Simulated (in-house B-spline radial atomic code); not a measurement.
# Excited states and polarisability of Lv¹⁶⁺ by several methods

How far do the methods of linear response differ for Lv¹⁶⁺? Each gives excitation energies, polarisability and C6.

The numbers are computed with in-house B-spline radial atomic code version 1 (linear response of a closed shell, each method with its own adiabatic kernel; spin-free one-electron X2C, finite nucleus; B-spline basis; no spin-orbit coupling, no double excitations; only terms of natural parity, (−1)^L, with L up to 3 are computed), except any that are marked as measured or tabulated.

**1. The atom as given**

```
element       : livermorium (Z = 116)
charge        : +16
configuration : [Rn] 5f14 (from the isoelectronic series)
runs          : TDHF; PBE; BHandHLYP; PBEsol; RPBE; exchange-only LDA
```

Outer shells as boxes (Hund's rule):

Lv¹⁶⁺
```
[Rn] core
5f [↑↓][↑↓][↑↓][↑↓][↑↓][↑↓][↑↓]
```

Rows of excitations, here in order of energy, give L, multiplicity, 0 for full response or 1 for Tamm-Dancoff, hole, particle, weight of that channel, energy (hartree) and multipole strength; threshold is minus the highest occupied level of the method. polarisability lists the dipole (1), quadrupole (2) and octupole (3) values; f_sum adds the dipole strengths of the shells that respond, at most the outer three principal shells; real and imaginary give α at real and imaginary frequencies.

**2. TDHF**

Settings, as recorded:

```ini
Z = 116
electrons = 100.0
configuration = [Rn] 5f14
hamiltonian = x2c
method = hf
box_radius = 6.75
rms_radius = 6.122588435307758
intervals = 66
```

Run with:

```sh
python run_td.py task.json out
```

One command runs all members of the session, one after another, from task.json.

The program writes no log. Results of the run, from its result record (rounded, main fields):

```text
{
  "status": "converged",
  "c6 [hartree bohr^6]": 2.507069,
  "f_sum": 81.9053,
  "imaginary [hartree, bohr^3]": {
    "u": [0.0, 2.1, 4.91, 8.41, 14.0, 21.0, 31.5, 49.1, 70.1, 105.0, 175.0, 350.0],
    "alpha": [0.799289, 0.662361, 0.411335, 0.241789, 0.125641, 0.0692823, 0.0370993, 0.0185264, 0.0105087, 0.00539927, 0.00222159, 0.000617199]
  },
  "real [hartree, bohr^3]": {"omega": [0.355, 0.886, 1.42, 1.95, 2.48, 2.84, 3.19], "alpha": [0.804388, 0.832559, 0.893203, 1.00691, 1.23894, 1.58578, 2.55145]},
  "excitations": [
    [1, 3, 0, "6p", "6d", 0.995, 3.0692, 0.0],
    [1, 3, 1, "6p", "6d", 0.997, 3.07485, 0.0],
    [3, 3, 0, "6p", "6d", 0.995, 3.12257, 0.0],
    [3, 3, 1, "6p", "6d", 0.997, 3.13324, 0.0],
    [3, 1, 0, "6p", "6d", 0.999, 3.25851, 5.0708],
    [3, 1, 1, "6p", "6d", 0.999, 3.26262, 5.0601],
    [1, 1, 0, "6p", "6d", 0.956, 3.54535, 4.6529],
    [1, 1, 1, "6p", "6d", 0.965, 3.59893, 5.6299],
    [1, 3, 0, "6p", "7s", 0.99, 4.46547, 0.0],
    [1, 3, 1, "6p", "7s", 0.989, 4.46658, 0.0],
    [1, 1, 0, "6p", "7s", 0.99, 4.52682, 1.5739],
    [1, 1, 1, "6p", "7s", 0.989, 4.52866, 1.6734],
    [1, 3, 0, "5f", "6d", 0.991, 4.8008, 0.0],
    [1, 3, 1, "5f", "6d", 0.991, 4.80385, 0.0],
    [3, 3, 0, "5f", "6d", 0.997, 4.9116, 0.0],
    [3, 3, 1, "5f", "6d", 0.998, 4.91406, 0.0],
    [3, 1, 0, "5f", "6d", 0.999, 4.95349, 0.7251],
    [3, 1, 1, "5f", "6d", 0.999, 4.95433, 0.7303],
    [1, 1, 0, "5f", "6d", 0.982, 5.00617, 2.4992],
    [1, 1, 1, "5f", "6d", 0.976, 5.0204, 2.9991],
    "... 76 more rows left out ..."
  ],
  "polarisability [au]": {"1": 0.7992886, "2": 0.4860849, "3": 1.013788},
  "threshold [hartree]": 13.45398,
  "highest [hartree]": ["6p", -13.45398],
  "lowest_empty [hartree]": -9.446882,
  "responding_from_n": 4,
  "orbital_gaps [hartree]": {"6p-7s": 5.169442, "6p-7p": 6.559488, "6p-6d": 4.0071, "6p-6f": 6.760083}
}
```

It took 11 s on 1 thread of Arm Neoverse N1, shared host; peak memory 0.21 GiB.

The first dipole-allowed state is 6p→6d ¹P, 96.474 eV (f = 4.65). Without spin-orbit coupling the levels of so heavy an atom are a model. α = 0.7993 bohr³.

The states in eV; those that feel the box are left out:

| state | weight | full (eV) | Tamm-Dancoff (eV) | f |
| --- | --- | --- | --- | --- |
| 6p→6d ³P | 0.99 | 83.517 | 83.671 | - |
| 6p→6d ³F | 0.99 | 84.969 | 85.260 | - |
| 6p→6d ¹F | 1.00 | 88.669 | 88.780 | - |
| 6p→6d ¹P | 0.96 | 96.474 | 97.932 | 4.65 |
| 6p→7s ³P | 0.99 | 121.51 | 121.54 | - |
| 6p→7s ¹P | 0.99 | 123.18 | 123.23 | 1.57 |
| 5f→6d ³P | 0.99 | 130.64 | 130.72 | - |
| 5f→6d ³F | 1.00 | 133.65 | 133.72 | - |
| 5f→6d ¹F | 1.00 | 134.79 | 134.81 | - |
| 5f→6d ¹P | 0.98 | 136.22 | 136.61 | 2.50 |
| 6p→7p ³S | 0.99 | 158.62 | 158.65 | - |
| 6p→7p ³D | 0.70 | 160.52 | 160.54 | - |
| 6p→5g ³F | 1.00 | 160.55 | 160.61 | - |
| 6p→7p ¹D | 0.96 | 161.82 | 161.84 | - |

**3. PBE**

Settings: those of step 2 with these lines changed.

```diff
@@ -4,3 +4,3 @@
 hamiltonian = x2c
-method = hf
+method = pbe,pbe
 box_radius = 6.75
```

From the record:

```text
{
  "status": "converged",
  "c6 [hartree bohr^6]": 2.512047,
  "f_sum": 81.8517,
  "excitations": [
    [1, 3, 0, "6p", "6d", 0.998, 3.07154, 0.0],
    [1, 3, 1, "6p", "6d", 0.999, 3.07396, 0.0],
    [3, 3, 0, "6p", "6d", 0.998, 3.09583, 0.0],
    [3, 3, 1, "6p", "6d", 0.999, 3.09784, 0.0],
    [3, 1, 0, "6p", "6d", 0.998, 3.2085, 4.5308],
    [3, 1, 1, "6p", "6d", 0.999, 3.21088, 4.6825],
    [1, 1, 0, "6p", "6d", 0.948, 3.51225, 4.2947],
    [1, 1, 1, "6p", "6d", 0.957, 3.56568, 5.201],
    [1, 3, 0, "6p", "7s", 0.999, 4.32676, 0.0],
    [1, 3, 1, "6p", "7s", 0.999, 4.32712, 0.0],
    [1, 1, 0, "6p", "7s", 0.979, 4.3797, 1.5598],
    [1, 1, 1, "6p", "7s", 0.975, 4.38154, 1.7013],
    "... 84 more rows left out ..."
  ],
  "polarisability [au]": {"1": 0.799563, "2": 0.4943008, "3": 1.004168},
  "threshold [hartree]": 13.02436,
  "highest [hartree]": ["6p", -13.02436],
  "lowest_empty [hartree]": -9.861203,
  "orbital_gaps [hartree]": {"6p-7s": 4.349433, "6p-7p": 5.806988, "6p-6d": 3.163159, "6p-6f": 5.882159}
}
```

Run time: 9.2 s. Hardware: 1 thread of Arm Neoverse N1, shared host; peak memory 0.25 GiB.

Lowest ¹P state: 6p→6d ¹P at 95.573 eV, oscillator strength 4.29. Without spin-orbit coupling the levels of so heavy an atom are a model. α = 0.7996 bohr³.

**4. BHandHLYP**

Settings: those of step 3 with these lines changed.

```diff
@@ -4,3 +4,3 @@
 hamiltonian = x2c
-method = pbe,pbe
+method = bhandhlyp
 box_radius = 6.75
```

From the record:

```text
{
  "status": "converged",
  "c6 [hartree bohr^6]": 2.506957,
  "f_sum": 81.8787,
  "excitations": [
    [1, 3, 0, "6p", "6d", 0.996, 3.06695, 0.0],
    [1, 3, 1, "6p", "6d", 0.998, 3.07051, 0.0],
    [3, 3, 0, "6p", "6d", 0.997, 3.10677, 0.0],
    [3, 3, 1, "6p", "6d", 0.998, 3.11169, 0.0],
    [3, 1, 0, "6p", "6d", 0.999, 3.2346, 4.778],
    [3, 1, 1, "6p", "6d", 0.999, 3.23684, 4.8735],
    [1, 1, 0, "6p", "6d", 0.951, 3.52742, 4.4255],
    [1, 1, 1, "6p", "6d", 0.96, 3.58094, 5.3662],
    "... 88 more rows left out ..."
  ],
  "polarisability [au]": {"1": 0.798789, "2": 0.4906735, "3": 1.009349},
  "threshold [hartree]": 13.26065,
  "highest [hartree]": ["6p", -13.26065],
  "lowest_empty [hartree]": -9.681576,
  "orbital_gaps [hartree]": {"6p-7s": 4.725665, "6p-7p": 6.121455, "6p-6d": 3.579069, "6p-6f": 6.294399}
}
```

Wall time 12 s (1 thread of Arm Neoverse N1, shared host); peak memory 0.25 GiB.

Lowest ¹P state: 6p→6d ¹P at 95.986 eV, oscillator strength 4.43. Without spin-orbit coupling the levels of so heavy an atom are a model. α = 0.7988 bohr³.

**5. PBEsol**

Settings: those of step 4 with these lines changed.

```diff
@@ -4,3 +4,3 @@
 hamiltonian = x2c
-method = bhandhlyp
+method = pbesol
 box_radius = 6.75
```

From the record:

```text
{
  "status": "converged",
  "c6 [hartree bohr^6]": 2.508751,
  "f_sum": 81.8529,
  "excitations": [
    [1, 3, 0, "6p", "6d", 0.998, 3.07577, 0.0],
    [1, 3, 1, "6p", "6d", 0.998, 3.07815, 0.0],
    [3, 3, 0, "6p", "6d", 0.999, 3.1026, 0.0],
    [3, 3, 1, "6p", "6d", 0.999, 3.10443, 0.0],
    [3, 1, 0, "6p", "6d", 0.998, 3.21479, 4.5101],
    [3, 1, 1, "6p", "6d", 0.999, 3.2173, 4.6616],
    [1, 1, 0, "6p", "6d", 0.948, 3.51691, 4.3133],
    [1, 1, 1, "6p", "6d", 0.958, 3.57044, 5.2205],
    [1, 3, 0, "6p", "7s", 0.999, 4.34359, 0.0],
    [1, 3, 1, "6p", "7s", 0.998, 4.344, 0.0],
    [1, 1, 0, "6p", "7s", 0.979, 4.39569, 1.5324],
    [1, 1, 1, "6p", "7s", 0.976, 4.39733, 1.6597],
    "... 84 more rows left out ..."
  ],
  "polarisability [au]": {"1": 0.7986327, "2": 0.4930119, "3": 0.9981524},
  "threshold [hartree]": 13.03069,
  "highest [hartree]": ["6p", -13.03069],
  "lowest_empty [hartree]": -9.86253,
  "orbital_gaps [hartree]": {"6p-7s": 4.3693, "6p-7p": 5.829285, "6p-6d": 3.168164, "6p-6f": 5.896829}
}
```

Wall time 9.1 s (1 thread of Arm Neoverse N1, shared host); peak memory 0.25 GiB.

The first dipole-allowed state is 6p→6d ¹P, 95.700 eV (f = 4.31). Without spin-orbit coupling the levels of so heavy an atom are a model. α = 0.7986 bohr³.

**6. RPBE**

Settings: those of step 5 with these lines changed.

```diff
@@ -4,3 +4,3 @@
 hamiltonian = x2c
-method = pbesol
+method = rpbe,pbe
 box_radius = 6.75
```

From the record:

```text
{
  "status": "converged",
  "c6 [hartree bohr^6]": 2.514987,
  "f_sum": 81.8518,
  "excitations": [
    [1, 3, 0, "6p", "6d", 0.998, 3.06873, 0.0],
    [1, 3, 1, "6p", "6d", 0.998, 3.07156, 0.0],
    [3, 3, 0, "6p", "6d", 0.998, 3.09267, 0.0],
    [3, 3, 1, "6p", "6d", 0.999, 3.09508, 0.0],
    [3, 1, 0, "6p", "6d", 0.999, 3.20638, 4.5541],
    [3, 1, 1, "6p", "6d", 0.999, 3.20871, 4.6955],
    [1, 1, 0, "6p", "6d", 0.948, 3.51124, 4.307],
    [1, 1, 1, "6p", "6d", 0.958, 3.56433, 5.2104],
    [1, 3, 0, "6p", "7s", 0.999, 4.32258, 0.0],
    [1, 3, 1, "6p", "7s", 0.999, 4.32308, 0.0],
    [1, 1, 0, "6p", "7s", 0.979, 4.37561, 1.5673],
    [1, 1, 1, "6p", "7s", 0.976, 4.37756, 1.7119],
    "... 84 more rows left out ..."
  ],
  "polarisability [au]": {"1": 0.8003255, "2": 0.4943728, "3": 1.006685},
  "threshold [hartree]": 13.02002,
  "highest [hartree]": ["6p", -13.02002],
  "lowest_empty [hartree]": -9.854993,
  "orbital_gaps [hartree]": {"6p-7s": 4.343706, "6p-7p": 5.790086, "6p-6d": 3.165029, "6p-6f": 5.878799}
}
```

Wall time 9.1 s (1 thread of Arm Neoverse N1, shared host); peak memory 0.25 GiB.

Lowest ¹P state: 6p→6d ¹P at 95.546 eV, oscillator strength 4.31. Without spin-orbit coupling the levels of so heavy an atom are a model. α = 0.8003 bohr³.

**7. exchange-only LDA**

Settings: those of step 6 with these lines changed.

```diff
@@ -4,3 +4,3 @@
 hamiltonian = x2c
-method = rpbe,pbe
+method = lda,
 box_radius = 6.75
```

From the record:

```text
{
  "status": "converged",
  "c6 [hartree bohr^6]": 2.509855,
  "f_sum": 81.8535,
  "excitations": [
    [1, 3, 0, "6p", "6d", 0.997, 3.06342, 0.0],
    [1, 3, 1, "6p", "6d", 0.998, 3.06577, 0.0],
    [3, 3, 0, "6p", "6d", 0.999, 3.09669, 0.0],
    [3, 3, 1, "6p", "6d", 0.999, 3.09819, 0.0],
    [3, 1, 0, "6p", "6d", 0.998, 3.2141, 4.4702],
    [3, 1, 1, "6p", "6d", 0.999, 3.21698, 4.6529],
    [1, 1, 0, "6p", "6d", 0.946, 3.51295, 4.2465],
    [1, 1, 1, "6p", "6d", 0.956, 3.56727, 5.1504],
    [1, 3, 0, "6p", "7s", 0.998, 4.3194, 0.0],
    [1, 3, 1, "6p", "7s", 0.998, 4.31985, 0.0],
    [1, 1, 0, "6p", "7s", 0.977, 4.37787, 1.5339],
    [1, 1, 1, "6p", "7s", 0.973, 4.37965, 1.6666],
    [1, 3, 0, "5f", "6d", 0.998, 4.67085, 0.0],
    [1, 3, 1, "5f", "6d", 0.998, 4.67157, 0.0],
    [3, 3, 0, "5f", "6d", 0.999, 4.69001, 0.0],
    [3, 3, 1, "5f", "6d", 0.999, 4.69036, 0.0],
    "... 80 more rows left out ..."
  ],
  "polarisability [au]": {"1": 0.7986987, "2": 0.4954636, "3": 1.000601},
  "threshold [hartree]": 12.9688,
  "highest [hartree]": ["6p", -12.9688],
  "lowest_empty [hartree]": -9.811884,
  "orbital_gaps [hartree]": {"6p-7s": 4.349446, "6p-7p": 5.816034, "6p-6d": 3.156918, "6p-6f": 5.878167}
}
```

It took 8.3 s on 1 thread of Arm Neoverse N1, shared host; peak memory 0.25 GiB.

Lowest ¹P state: 6p→6d ¹P at 95.592 eV, oscillator strength 4.25. Without spin-orbit coupling the levels of so heavy an atom are a model. α = 0.7987 bohr³.

**8. Results**

| run | threshold (eV) | 6p→6d ¹P (eV) | 6p→6d ³P, Tamm-Dancoff (eV) | α (bohr³) | C6 (hartree bohr⁶) | time |
| --- | --- | --- | --- | --- | --- | --- |
| TDHF | 366.10 | 96.474 | 83.671 | 0.7993 | 2.507 | 11 s |
| PBE | 354.41 | 95.573 | 83.647 | 0.7996 | 2.512 | 9.2 s |
| BHandHLYP | 360.84 | 95.986 | 83.553 | 0.7988 | 2.507 | 12 s |
| PBEsol | 354.58 | 95.700 | 83.761 | 0.7986 | 2.509 | 9.1 s |
| RPBE | 354.29 | 95.546 | 83.581 | 0.8003 | 2.515 | 9.1 s |
| exchange-only LDA | 352.90 | 95.592 | 83.424 | 0.7987 | 2.510 | 8.3 s |

In words: α runs from 0.799 (PBEsol) to 0.800 bohr³ (RPBE). The semilocal functionals put the threshold at 352.90 to 354.58 eV, under Hartree-Fock's 366.10 eV, through self-interaction. Spin-orbit coupling, absent here, splits and mixes these terms strongly in an ion this highly charged, so they need not match single real levels.
